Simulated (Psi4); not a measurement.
**A workflow on CH6BNO2 (SMILES COB(N)O)**

We compute a series of 16 runs (BP86/def2-SVP, UBP86/def2-SVP) of CH6BNO2 and its partners. 

Program for the calculation: Psi4 1.11.

### 1 The system as given

The species is CH6BNO2 (11 atoms), meant as a singlet with charge 0. As SMILES, `COB(N)O`. Geometry: relaxed at PBE0-D4/def2-TZVP. This is one conformer, not always the lowest.

Bond lengths: C1–O2 1.404 Å, O2–B3 1.375 Å, B3–N4 1.409 Å, B3–O5 1.372 Å, C1–H6 1.096 Å, C1–H7 1.091 Å, C1–H8 1.096 Å, N4–H9 1.002 Å, N4–H10 1.003 Å, O5–H11 0.959 Å. Some angles: C1–O2–B3 120.9°, O2–B3–N4 123.5°, O2–B3–O5 117.8°, N4–B3–O5 118.7°, O2–C1–H6 111.6°, O2–C1–H7 108.2°, O2–C1–H8 111.6°, B3–N4–H9 124.4°, B3–N4–H10 121.1°, B3–O5–H11 111.1°.

### 2 A single-point energy at BP86/def2-SVP (density fitting) (run 1)

ch6bno2.py reads:

```python
import psi4

psi4.set_memory('1600 MB')
psi4.set_num_threads(1)
psi4.core.set_output_file('run.log', False)

mol = psi4.geometry("""
C      0.713500     0.851600     1.129700
O     -0.446700     0.102500     0.878500
B     -0.644000    -0.506700    -0.338400
N      0.275800    -0.431900    -1.403700
O     -1.801000    -1.223100    -0.514800
H      0.801300     1.701800     0.443100
H      0.654400     1.238600     2.147600
H      1.616900     0.236000     1.047600
H      1.144100     0.066300    -1.366900
H      0.095200    -0.890900    -2.277500
H     -2.344100    -1.201100     0.275400
symmetry c1
""")

psi4.set_options(dict(basis='def2-SVP'))

e = psi4.energy("bp86")
print(f'bp86 energy: {e:.10f} Eh')
```

Command:

```sh
$ python ch6bno2.py
```

run.log, cut to the lines that bear on the results:

```text
[...]
  Running in c1 symmetry.
[...]
  Nuclear repulsion =  176.313767947352375
[...]
  Multiplicity = 1
[...]
  Nalpha       = 20
  Nbeta        = 20
[...]
    Number of basis functions: 100
[...]
   @DF-RKS iter   1:  -271.09937682993404   -8.56727e-03   1.17278e-02 DIIS/ADIIS
[...]
   @DF-RKS iter  10:  -271.69514863053598    4.31501e-08   5.77497e-07 DIIS
[...]
    Orbital Energies [Eh]
    ---------------------
    Doubly Occupied:
       1A    -18.769824     2A    -18.759735     3A    -13.986952
       4A     -9.957013     5A     -6.543170     6A     -0.928857
       7A     -0.891153     8A     -0.762227     9A     -0.618068
      10A     -0.490609    11A     -0.471345    12A     -0.430919
      13A     -0.404743    14A     -0.404632    15A     -0.379395
      16A     -0.308058    17A     -0.296409    18A     -0.267512
      19A     -0.235146    20A     -0.213059
[...]
  @DF-RKS Final Energy:  -271.69514863053598
   => Energetics <=
    Nuclear Repulsion Energy =            176.3137679473523747
    One-Electron Energy =                -720.0372146138681728
    Two-Electron Energy =                 307.9538824873374665
    DFT Exchange-Correlation Energy =     -35.9255844513576861
    Empirical Dispersion Energy =           0.0000000000000000
    VV10 Nonlocal Energy =                  0.0000000000000000
    Total Energy =                       -271.6951486305359822
[...]
 Multipole Moments:
 ------------------------------------------------------------------------------------
     Multipole            Electronic (a.u.)      Nuclear  (a.u.)        Total (a.u.)
 ------------------------------------------------------------------------------------
 L = 1.  Multiply by 2.5417464519 to convert [e a0] to [Debye]
 Dipole X            :         -3.6214831            4.2321148            0.6106318
 Dipole Y            :         -2.3512452            2.6904657            0.3392205
 Dipole Z            :         -0.8156259            0.8139012           -0.0017247
 Magnitude           :                                                    0.6985304
[...]
```

On the terminal:

```text
bp86 energy: -271.6951486305 Eh
```

Wall time 7.2 s (1 thread of Intel Xeon 6975P-C (Granite Rapids), shared host); peak memory 0.8 GiB.

### 3 The distorted shape: the energy at BP86/def2-SVP (density fitting) (run 2)

calc.py reads:

```python
import psi4

psi4.set_memory(1600000000)
psi4.set_num_threads(1)
psi4.core.set_output_file('ch6bno2.out', False)

m = psi4.geometry("""
C
O 1 1.40368
B 2 1.375099 1 120.8899
N 3 1.409429 2 123.48607 1 0.00928
O 3 1.1664 2 117.77677 1 -179.9913
H 1 1.096343 2 111.59056 3 60.89918
H 1 1.090588 6 108.28102 2 -118.92558
H 1 1.096283 7 108.28944 6 117.83798
H 4 1.00175 3 124.35331 5 -179.98774
H 4 1.003406 9 114.5508 3 -179.99448
H 5 0.959092 3 111.07329 2 0.00145
symmetry c1
""")

psi4.set_options({
    'basis': 'def2-SVP',
})

e = psi4.energy("bp86")
print('E =', round(e, 9))
for k, v in sorted(psi4.core.scalar_variables().items()):
    print(f'{k:45s} {v:18.10f}')
```

Command:

```sh
$ python calc.py
```

ch6bno2.out, cut to the lines that bear on the results:

```text
[...]
  Running in c1 symmetry.
[...]
  Nuclear repulsion =  182.275542835725417
[...]
  Multiplicity = 1
[...]
  Nalpha       = 20
  Nbeta        = 20
[...]
    Number of basis functions: 100
[...]
   @DF-RKS iter   1:  -270.98645055392035    2.84659e-01   1.22956e-02 DIIS/ADIIS
[...]
   @DF-RKS iter  10:  -271.64199241759286   -1.20827e-08   4.61483e-07 DIIS
[...]
    Orbital Energies [Eh]
    ---------------------
    Doubly Occupied:
       1A    -18.765940     2A    -18.757033     3A    -13.969657
       4A     -9.949157     5A     -6.511979     6A     -0.968797
       7A     -0.904031     8A     -0.749405     9A     -0.610013
      10A     -0.527066    11A     -0.463107    12A     -0.426947
      13A     -0.402337    14A     -0.400054    15A     -0.370575
      16A     -0.346660    17A     -0.314256    18A     -0.260061
      19A     -0.230733    20A     -0.199970
[...]
  @DF-RKS Final Energy:  -271.64199241759286
   => Energetics <=
    Nuclear Repulsion Energy =            182.2755428357254175
    One-Electron Energy =                -731.7461272420146088
    Two-Electron Energy =                 313.8906076905361715
    DFT Exchange-Correlation Energy =     -36.0620157018398544
    Empirical Dispersion Energy =           0.0000000000000000
    VV10 Nonlocal Energy =                  0.0000000000000000
    Total Energy =                       -271.6419924175928600
[...]
 Multipole Moments:
 ------------------------------------------------------------------------------------
     Multipole            Electronic (a.u.)      Nuclear  (a.u.)        Total (a.u.)
 ------------------------------------------------------------------------------------
 L = 1.  Multiply by 2.5417464519 to convert [e a0] to [Debye]
 Dipole X            :         -0.0000190            0.0000278            0.0000088
 Dipole Y            :          0.0317683           -0.1016184           -0.0698501
 Dipole Z            :          4.7500281           -5.0553411           -0.3053129
 Magnitude           :                                                    0.3132013
[...]
```

Standard output:

```text
E = -271.641992418
CURRENT ENERGY                                   -271.6419924176
CURRENT REFERENCE ENERGY                         -271.6419924176
DD SOLVATION ENERGY                                 0.0000000000
DFT FUNCTIONAL TOTAL ENERGY                      -271.6419924176
DFT TOTAL ENERGY                                 -271.6419924176
DFT VV10 ENERGY                                     0.0000000000
DFT XC ENERGY                                     -36.0620157018
GRID ELECTRONS ALPHA                               19.9999982650
GRID ELECTRONS BETA                                19.9999982650
GRID ELECTRONS TOTAL                               39.9999965299
NUCLEAR REPULSION ENERGY                          182.2755428357
ONE-ELECTRON ENERGY                              -731.7461272420
PCM POLARIZATION ENERGY                             0.0000000000
PE ENERGY                                           0.0000000000
SCF ITERATION ENERGY                             -271.6419924176
SCF ITERATIONS                                     10.0000000000
SCF TOTAL ENERGY                                 -271.6419924176
TWO-ELECTRON ENERGY                               313.8906076905
XC GRID RADIAL POINTS                              75.0000000000
XC GRID SPHERICAL POINTS                          302.0000000000
XC GRID TOTAL POINTS                           235692.0000000000
```

Wall time 6.3 s (1 thread of Intel Xeon 6975P-C (Granite Rapids), shared host); peak memory 0.81 GiB.

Runs 3 to 15 aren't shown in full; the table further down has their settings and results.

[end of part 1 of 2]
